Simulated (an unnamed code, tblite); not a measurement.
**Ti(OPh)F3 (C6H5F3OTi): rung by rung**

One table from this session's results is given with a row withheld; the runs are named, their logs left out.

Program: unnamed code, Gaussian basis. Level of theory: as each input shows. These are calculated values, not measurements.

The runs, in order: GFN1-xTB, GFN2-xTB, PBE-D4/def2-TZVP, r2SCAN-D4/def2-TZVP, r2SCAN0-D4/def2-TZVP, LDA/def2-TZVP, PBE-D4/def2-SVP, PBE0-D4/def2-SVP, HF/STO-3G, MP2/def2-SVP.

## The geometry

The singlet was relaxed beforehand with PBE-D4/def2-SVP.

16 atoms, charge 0, spin multiplicity 1.

Bond lengths: Ti1–O2 1.781 Å, Ti1–F14 1.757 Å, Ti1–F15 1.755 Å, Ti1–F16 1.755 Å, O2–C3 1.360 Å, C3–C4 1.408 Å, C3–C8 1.409 Å, C4–C5 1.402 Å, C4–H9 1.099 Å, C5–C6 1.405 Å, C5–H10 1.101 Å, C6–C7 1.405 Å, C6–H11 1.100 Å, C7–C8 1.401 Å, C7–H12 1.101 Å, C8–H13 1.100 Å. Angles: O2–Ti1–F14 107.7°, O2–Ti1–F15 109.5°, O2–Ti1–F16 109.5°, F14–Ti1–F15 110.0°, F14–Ti1–F16 110.4°, F15–Ti1–F16 109.7°, Ti1–O2–C3 150.8°, O2–C3–C4 119.1°, O2–C3–C8 120.2°, C4–C3–C8 120.7°, C3–C4–C5 119.2°, C3–C4–H9 119.0°, C5–C4–H9 121.7°, C4–C5–C6 120.5°, C4–C5–H10 119.4°, C6–C5–H10 120.1°, C5–C6–C7 119.7°, C5–C6–H11 120.1° and more.

Geometry (Å):

```xyz
16
charge 0, multiplicity 1
Ti   -1.2074   -1.5672   -2.4916
O    -0.8786   -1.0389   -0.8225
C    -0.2256   -0.2391    0.0620
C    -0.5393   -0.3332    1.4315
C     0.1324    0.4900    2.3456
C     1.1084    1.3988    1.9042
C     1.4128    1.4843    0.5351
C     0.7512    0.6696   -0.3926
H    -1.3048   -1.0527    1.7555
H    -0.1108    0.4186    3.4167
H     1.6330    2.0404    2.6276
H     2.1753    2.1952    0.1819
H     0.9767    0.7208   -1.4684
F    -0.1065   -0.7029   -3.5531
F    -2.8684   -1.1852   -2.9107
F    -0.9486   -3.2984   -2.6214
```

Formally the metal is d0. No spin-orbit coupling is included.

PBE0-D4/def2-TZVP was run before; its log isn't repeated, and its numbers join the tables.

Set-up of the first run:

Tight binding, by tblite at 300 K electronic temperature and without a spin-polarisation term:

```python
tblite.interface.Calculator('GFN1-xTB', numbers, positions, charge=0, uhf=0).singlepoint()
```

Tight binding, by tblite at 300 K electronic temperature and without a spin-polarisation term:

```python
tblite.interface.Calculator('GFN2-xTB', numbers, positions, charge=0, uhf=0).singlepoint()
```

start.molden holds the orbitals of an earlier run on this state, given as this run's starting guess.

Contents of in.yaml:

```yaml
crystal:
  periodic: [false, false, false]
  atoms:
    - {symbol: Ti, position_ang: [-1.207372, -1.567249, -2.491572]}
    - {symbol: O, position_ang: [-0.878611, -1.038867, -0.822456]}
    - {symbol: C, position_ang: [-0.225620, -0.239059, 0.061978]}
    - {symbol: C, position_ang: [-0.539259, -0.333215, 1.431534]}
    - {symbol: C, position_ang: [0.132389, 0.489956, 2.345639]}
    - {symbol: C, position_ang: [1.108406, 1.398778, 1.904247]}
    - {symbol: C, position_ang: [1.412805, 1.484296, 0.535134]}
    - {symbol: C, position_ang: [0.751232, 0.669577, -0.392589]}
    - {symbol: H, position_ang: [-1.304797, -1.052685, 1.755487]}
    - {symbol: H, position_ang: [-0.110750, 0.418572, 3.416700]}
    - {symbol: H, position_ang: [1.633032, 2.040410, 2.627606]}
    - {symbol: H, position_ang: [2.175309, 2.195193, 0.181884]}
    - {symbol: H, position_ang: [0.976705, 0.720793, -1.468425]}
    - {symbol: F, position_ang: [-0.106494, -0.702938, -3.553095]}
    - {symbol: F, position_ang: [-2.868419, -1.185197, -2.910725]}
    - {symbol: F, position_ang: [-0.948567, -3.298365, -2.621356]}
basis:
  gaussian: {orbitals: def2-TZVP, initial_orbitals: start.molden}
hamiltonian: {xc: pbe, dispersion: d4}
scf: {omitted_lower_state_checks: [starts]}
output: {orbitals: {seedname: orbitals}}
```

The run is started by

```console
$ dft run in.yaml --threads 4 --pin off --events-out ev --progress --plain --max-ram 6963MiB
```

Among the steps run: PBE-D4/def2-TZVP; r2SCAN-D4/def2-TZVP; r2SCAN0-D4/def2-TZVP; LDA/def2-TZVP; PBE-D4/def2-SVP; PBE0-D4/def2-SVP; HF/STO-3G; MP2/def2-SVP.

One table of the session follows, with a row left open; its other results are not shown here.

It belongs to the step «Binding energy». 

```
               level  binding an atom (eV)
           HF/STO-3G                 4.519
         HF/def2-SVP                 3.641
     PBE-D4/def2-SVP                 5.488
    PBE0-D4/def2-SVP                     ?
   PBE0-D4/def2-TZVP                 5.172
r2SCAN0-D4/def2-TZVP                 5.030
        MP2/def2-SVP                 5.093
```

Estimate the missing values for PBE0-D4/def2-SVP.

**Answer.** binding an atom (eV): 5.248. In the column «binding an atom (eV)» it lies between PBE0-D4/def2-TZVP (5.172) and PBE-D4/def2-SVP (5.488).

To keep in mind: Free atoms were run apart at each level; binding is atoms less cluster, divided by the number of atoms, without zero-point or spin-orbit terms.

Timing: runs behind this (inputs of 16 atoms), wall time on Arm Neoverse V1. For example: PBE-D4/def2-SVP single point in the unnamed code, 3.9 s on 4 threads; PBE0-D4/def2-SVP single point in the unnamed code, 6 s on 4 threads; PBE-D4/def2-TZVP single point in the unnamed code, 8.5 s on 4 threads; PBE0-D4/def2-TZVP single point in the unnamed code, 16 s on 4 threads; r2SCAN0-D4/def2-TZVP single point in the unnamed code, 31 s on 4 threads. The times give a sense of scale, and aren't a controlled comparison. The hosts were shared, and the unnamed code was a development build.
